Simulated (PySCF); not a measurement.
# HfN4H8: NMR shieldings, spin-spin couplings, relativistic core levels, part 2 of 2

PySCF 2.14.0. Atoms count from 0. The steps go on from the part before.

## Step 4: Spin-spin couplings: PBE/pcJ-1 Hf:dyall-v2z, spin–orbit

The job: settings as JSON, then the geometry in Å.

```
{"job": {"kind": "hj", "xc": "PBE", "basis": {"default": "pcJ-1", "Hf": "dyall-v2z"}, "rel": "so", "atoms": [0]}, "charge": 0, "multiplicity": 1}
Hf    -0.002983    -0.005881     0.000879
N     -0.107962     0.072771     2.045203
H     -0.936551    -0.190717     2.575779
H      0.626992     0.304667     2.708314
N      1.956531     0.052312    -0.594683
H      2.543572    -0.708333    -0.926720
H      2.492069     0.915865    -0.662777
N     -0.957392     1.611540    -0.820295
H     -0.833557     1.903159    -1.788741
H     -1.573892     2.282623    -0.369406
N     -0.880609    -1.751883    -0.619389
H     -0.777744    -2.638077    -0.128150
H     -1.517825    -1.900166    -1.397815
```

Level: PBE/pcJ-1 Hf:dyall-v2z indirect spin-spin coupling, X2C with spin-orbit coupling, screened-nuclear two-electron part, Gaussian nuclei, gas phase.

What it wrote:

```text
spin-free SCF
coarse grid: 49096 points
cycle   1  E = -15302.4437453894  dE = -4.693e-01  |g| = 2.096e+00  |ddm| = 3.366e+00
cycle   2  E = -15300.1584642864  dE =  2.285e+00  |g| = 4.822e+00  |ddm| = 2.998e+00
cycle   3  E = -15302.7055785622  dE = -2.547e+00  |g| = 6.702e-01  |ddm| = 2.495e+00
cycle   4  E = -15302.7516258435  dE = -4.605e-02  |g| = 4.920e-01  |ddm| = 1.025e+00
cycle   5  E = -15302.7930996063  dE = -4.147e-02  |g| = 1.495e-01  |ddm| = 3.786e-01
cycle   6  E = -15302.7978082977  dE = -4.709e-03  |g| = 1.799e-02  |ddm| = 1.109e-01
cycle   7  E = -15302.7978791133  dE = -7.082e-05  |g| = 5.414e-03  |ddm| = 1.691e-02
cycle   8  E = -15302.7978805519  dE = -1.439e-06  |g| = 1.492e-03  |ddm| = 2.240e-03
final grid: 102320 points
cycle   9  E = -15302.7999425932  dE = -5.267e-05  |g| = 5.324e-02  |ddm| = 3.580e-03
cycle  10  E = -15302.7999273679  dE =  1.523e-05  |g| = 9.118e-03  |ddm| = 8.111e-03
cycle  11  E = -15302.7998445431  dE =  8.282e-05  |g| = 2.209e-02  |ddm| = 1.944e-02
cycle  12  E = -15302.7999452935  dE = -1.008e-04  |g| = 2.196e-03  |ddm| = 1.335e-02
cycle  13  E = -15302.7999454792  dE = -1.857e-07  |g| = 8.303e-05  |ddm| = 4.813e-04
cycle  14  E = -15302.7999454807  dE = -1.515e-09  |g| = 1.811e-05  |ddm| = 6.571e-05
converged SCF energy = -15302.7999454807
two-component SCF
cycle   1  E = -15296.6228976380  dE = -1.530e+04  |FDS-SDF| = 3.867e+02
cycle   2  E = -15312.6934940507  dE = -1.607e+01  |FDS-SDF| = 4.942e-01
cycle   3  E = -15312.6932863409  dE =  2.077e-04  |FDS-SDF| = 1.413e-01
cycle   4  E = -15312.6920047626  dE =  1.282e-03  |FDS-SDF| = 2.231e-01
cycle   5  E = -15312.6936798488  dE = -1.675e-03  |FDS-SDF| = 2.204e-02
cycle   6  E = -15312.6937049691  dE = -2.512e-05  |FDS-SDF| = 1.095e-02
cycle   7  E = -15312.6937327057  dE = -2.774e-05  |FDS-SDF| = 9.099e-04
cycle   8  E = -15312.6937327917  dE = -8.605e-08  |FDS-SDF| = 1.909e-04
cycle   9  E = -15312.6937328023  dE = -1.061e-08  |FDS-SDF| = 2.069e-05
converged, E = -15312.6937328023

Indirect spin-spin couplings
  i        j     bonds      J/Hz   K/1e19 T2/J   anisotropy/Hz
  0 177Hf   1  15N    1      -74.71     1511.39       -41.9
  0 177Hf   2   1H    2        6.27       12.87         6.9
  0 177Hf   3   1H    2       10.09       20.70         9.9
  0 177Hf   4  15N    1      -74.84     1513.92       -41.9
  0 177Hf   5   1H    2       10.20       20.92         9.8
  0 177Hf   6   1H    2        6.19       12.70         6.9
  0 177Hf   7  15N    1      -74.42     1505.55       -42.0
  0 177Hf   8   1H    2        6.29       12.90         7.0
  0 177Hf   9   1H    2       10.12       20.77        10.0
  0 177Hf  10  15N    1      -74.19     1500.79       -42.1
  0 177Hf  11   1H    2        6.40       13.13         7.1
  0 177Hf  12   1H    2        9.92       20.36         9.8
```

It took 2.7 min on 1 thread of Intel Xeon at 2.70GHz, shared host; peak memory 1.6 GiB.

Key values:

```
                       quantity       value
energy from spin-orbit coupling  -9.8938 Eh
```

## Step 5: Relativistic core levels: PBE/pcJ-1 Hf:dyall-v2z, spin–orbit

The job, as its differences from that of step 4:

```diff
@@ -1,2 +1,2 @@
-{"job": {"kind": "hj", "xc": "PBE", "basis": {"default": "pcJ-1", "Hf": "dyall-v2z"}, "rel": "so", "atoms": [0]}, "charge": 0, "multiplicity": 1}
+{"job": {"kind": "hxps", "xc": "PBE", "basis": {"default": "pcJ-1", "Hf": "dyall-v2z"}, "rel": "so", "holes": [[0, "4f"], [0, "4d"]]}, "charge": 0, "multiplicity": 1}
 Hf    -0.002983    -0.005881     0.000879
```

With the program's defaults for keys left out, this is: PBE/pcJ-1 Hf:dyall-v2z core ionisation, delta-SCF with one localised hole, X2C with spin-orbit coupling, screened-nuclear two-electron part, Gaussian nuclei, gas phase.

What it wrote:

```text
spin-free SCF
coarse grid: 49096 points
cycle   1  E = -15302.4437453894  dE = -4.693e-01  |g| = 2.096e+00  |ddm| = 3.366e+00
cycle   2  E = -15300.1584642864  dE =  2.285e+00  |g| = 4.822e+00  |ddm| = 2.998e+00
cycle   3  E = -15302.7055785622  dE = -2.547e+00  |g| = 6.702e-01  |ddm| = 2.495e+00
cycle   4  E = -15302.7516258435  dE = -4.605e-02  |g| = 4.920e-01  |ddm| = 1.025e+00
cycle   5  E = -15302.7930996063  dE = -4.147e-02  |g| = 1.495e-01  |ddm| = 3.786e-01
cycle   6  E = -15302.7978082977  dE = -4.709e-03  |g| = 1.799e-02  |ddm| = 1.109e-01
cycle   7  E = -15302.7978791133  dE = -7.082e-05  |g| = 5.414e-03  |ddm| = 1.691e-02
cycle   8  E = -15302.7978805519  dE = -1.439e-06  |g| = 1.492e-03  |ddm| = 2.240e-03
final grid: 102320 points
cycle   9  E = -15302.7999425932  dE = -5.267e-05  |g| = 5.324e-02  |ddm| = 3.580e-03
cycle  10  E = -15302.7999273679  dE =  1.523e-05  |g| = 9.118e-03  |ddm| = 8.111e-03
cycle  11  E = -15302.7998445431  dE =  8.282e-05  |g| = 2.209e-02  |ddm| = 1.944e-02
cycle  12  E = -15302.7999452935  dE = -1.008e-04  |g| = 2.196e-03  |ddm| = 1.335e-02
cycle  13  E = -15302.7999454792  dE = -1.857e-07  |g| = 8.303e-05  |ddm| = 4.813e-04
cycle  14  E = -15302.7999454807  dE = -1.515e-09  |g| = 1.811e-05  |ddm| = 6.571e-05
converged SCF energy = -15302.7999454807
two-component SCF
cycle   1  E = -15296.6228976380  dE = -1.530e+04  |FDS-SDF| = 3.867e+02
cycle   2  E = -15312.6934940507  dE = -1.607e+01  |FDS-SDF| = 4.942e-01
cycle   3  E = -15312.6932863409  dE =  2.077e-04  |FDS-SDF| = 1.413e-01
cycle   4  E = -15312.6920047626  dE =  1.282e-03  |FDS-SDF| = 2.231e-01
cycle   5  E = -15312.6936798488  dE = -1.675e-03  |FDS-SDF| = 2.204e-02
cycle   6  E = -15312.6937049691  dE = -2.512e-05  |FDS-SDF| = 1.095e-02
cycle   7  E = -15312.6937327057  dE = -2.774e-05  |FDS-SDF| = 9.099e-04
cycle   8  E = -15312.6937327917  dE = -8.605e-08  |FDS-SDF| = 1.909e-04
cycle   9  E = -15312.6937328023  dE = -1.061e-08  |FDS-SDF| = 2.069e-05
converged, E = -15312.6937328023

Field gradients (au) and densities at the nuclei (bohr^-3)
atom        Vxx        Vyy        Vzz        centre      nuclear mean
  0 Hf    -0.0848    -0.1389     0.2236    1213715.453    1130087.176
  1 N      0.0515     0.6183    -0.6698        204.720        204.715
  2 H     -0.1683    -0.2260     0.3942          0.474          0.474
  3 H     -0.1719    -0.2263     0.3983          0.475          0.475
  4 N      0.0509     0.6185    -0.6694        204.719        204.714
  5 H     -0.1721    -0.2265     0.3986          0.475          0.475
  6 H     -0.1685    -0.2261     0.3946          0.474          0.474
  7 N      0.0531     0.6206    -0.6737        204.719        204.714
  8 H     -0.1677    -0.2257     0.3934          0.473          0.473
  9 H     -0.1719    -0.2265     0.3983          0.475          0.475
 10 N      0.0524     0.6200    -0.6723        204.719        204.714
 11 H     -0.1685    -0.2261     0.3947          0.474          0.474
 12 H     -0.1716    -0.2265     0.3981          0.475          0.475
without picture change
  0 Hf                           0.2935                   3064246.650

Core orbital energies (eV)
atom   shell        mean    spread
  0 Hf 1s       -65060.040   0.000
  0 Hf 2s       -11123.724   0.000
  0 Hf 3s        -2533.679   0.000
  0 Hf 4s         -509.031   0.000
  0 Hf 5s          -65.151   0.000
  0 Hf 2p1/2    -10622.385   0.000
  0 Hf 2p3/2     -9437.008   0.001
  0 Hf 3p1/2     -2312.044   0.000
  0 Hf 3p3/2     -2057.452   0.002
  0 Hf 4p1/2      -418.263   0.000
  0 Hf 4p3/2      -359.924   0.005
  0 Hf 5p1/2       -39.589   0.000
  0 Hf 5p3/2       -31.962   0.006
  0 Hf 3d3/2     -1682.932   0.002
  0 Hf 3d5/2     -1627.664   0.003
  0 Hf 4d3/2      -210.874   0.005
  0 Hf 4d5/2      -200.143   0.012
  0 Hf 4f5/2       -16.143   0.014
  0 Hf 4f7/2       -14.437   0.029

hole in 4f7/2 of atom 0
cycle   1  E = -15311.4789968457  dE = -1.531e+04  |FDS-SDF| = 2.568e+00
cycle   2  E = -15304.3705174124  dE =  7.108e+00  |FDS-SDF| = 8.569e+00
cycle   3  E = -15311.3986743412  dE = -7.028e+00  |FDS-SDF| = 1.496e+00
cycle   4  E = -15311.5972365040  dE = -1.986e-01  |FDS-SDF| = 1.230e+00
cycle   5  E = -15311.8653432529  dE = -2.681e-01  |FDS-SDF| = 2.346e-01
cycle   6  E = -15311.8714247302  dE = -6.081e-03  |FDS-SDF| = 1.266e-01
cycle   7  E = -15311.8748856951  dE = -3.461e-03  |FDS-SDF| = 3.810e-02
cycle   8  E = -15311.8751948577  dE = -3.092e-04  |FDS-SDF| = 9.608e-03
cycle   9  E = -15311.8752200347  dE = -2.518e-05  |FDS-SDF| = 1.533e-03
cycle  10  E = -15311.8752199359  dE =  9.883e-08  |FDS-SDF| = 1.690e-03
cycle  11  E = -15311.8752205890  dE = -6.530e-07  |FDS-SDF| = 2.439e-04
cycle  12  E = -15311.8752205857  dE =  3.291e-09  |FDS-SDF| = 8.154e-05
converged, E = -15311.8752205857
hole in 4d5/2 of atom 0
cycle   1  E = -15304.5049449658  dE = -1.530e+04  |FDS-SDF| = 3.206e+00
cycle   2  E = -15297.6383801000  dE =  6.867e+00  |FDS-SDF| = 9.300e+00
cycle   3  E = -15304.5195358453  dE = -6.881e+00  |FDS-SDF| = 1.467e+00
cycle   4  E = -15304.2503157704  dE =  2.692e-01  |FDS-SDF| = 2.015e+00
cycle   5  E = -15305.0002734284  dE = -7.500e-01  |FDS-SDF| = 2.826e-01
cycle   6  E = -15304.9977772421  dE =  2.496e-03  |FDS-SDF| = 2.541e-01
cycle   7  E = -15305.0126381289  dE = -1.486e-02  |FDS-SDF| = 4.418e-02
cycle   8  E = -15305.0131146931  dE = -4.766e-04  |FDS-SDF| = 1.149e-02
cycle   9  E = -15305.0131244507  dE = -9.758e-06  |FDS-SDF| = 9.101e-03
cycle  10  E = -15305.0131436314  dE = -1.918e-05  |FDS-SDF| = 1.479e-03
cycle  11  E = -15305.0131441184  dE = -4.871e-07  |FDS-SDF| = 1.776e-04
cycle  12  E = -15305.0131441162  dE =  2.217e-09  |FDS-SDF| = 1.794e-04
converged, E = -15305.0131441162

Core binding energies (eV)
atom   line    delta-SCF   -orbital   splitting
  0 Hf 4f7/2        None      14.44     1.707
  0 Hf 4d5/2     209.002     200.14    10.731
```

Wall time 3.9 min (1 thread of Intel Xeon at 2.70GHz, shared host); peak memory 1.9 GiB.

Numbers from the part that failed are no properties of the molecule.

## Step 6: What came out

What follows sums up all 2 parts.

```
                                                                    quantity                                        value
                                                                 point group                                           C1
                                        rotational constants (main isotopes)                         2.61, 2.53, 2.52 GHz
energy from spin-orbit coupling (step 3, PBE/pcJ-1 Hf:dyall-v2z, spin–orbit)                                   -9.8938 Eh
                     shieldings (step 3, PBE/pcJ-1 Hf:dyall-v2z, spin–orbit)  N1 115.3, N4 116.4, N7 116.3, N10 116.8 ppm
                                       surface potential, least and greatest                           -1.14 V and 1.23 V
energy from spin-orbit coupling (step 4, PBE/pcJ-1 Hf:dyall-v2z, spin–orbit)                                   -9.8938 Eh
       largest reduced coupling (step 4, PBE/pcJ-1 Hf:dyall-v2z, spin–orbit)     Hf0–N4: J = -74.8 Hz, K = 1514·10¹⁹ T²/J
                                                                        runs           1 failed, 0 ended on unsound input
```

In words: The start was shaken at random, so part of the energy gained undoes that. Relaxing lowered the energy by 1.257 eV in 17 steps; the close pair that moved most is Hf0–H5, from 2.577 to 2.800 Å. By nearest atom (PBE/dyall-v2z+pcJ-1), the HOMO sits on N4, N7 about 35 % each and the LUMO on 8 H atoms about 9 % each.
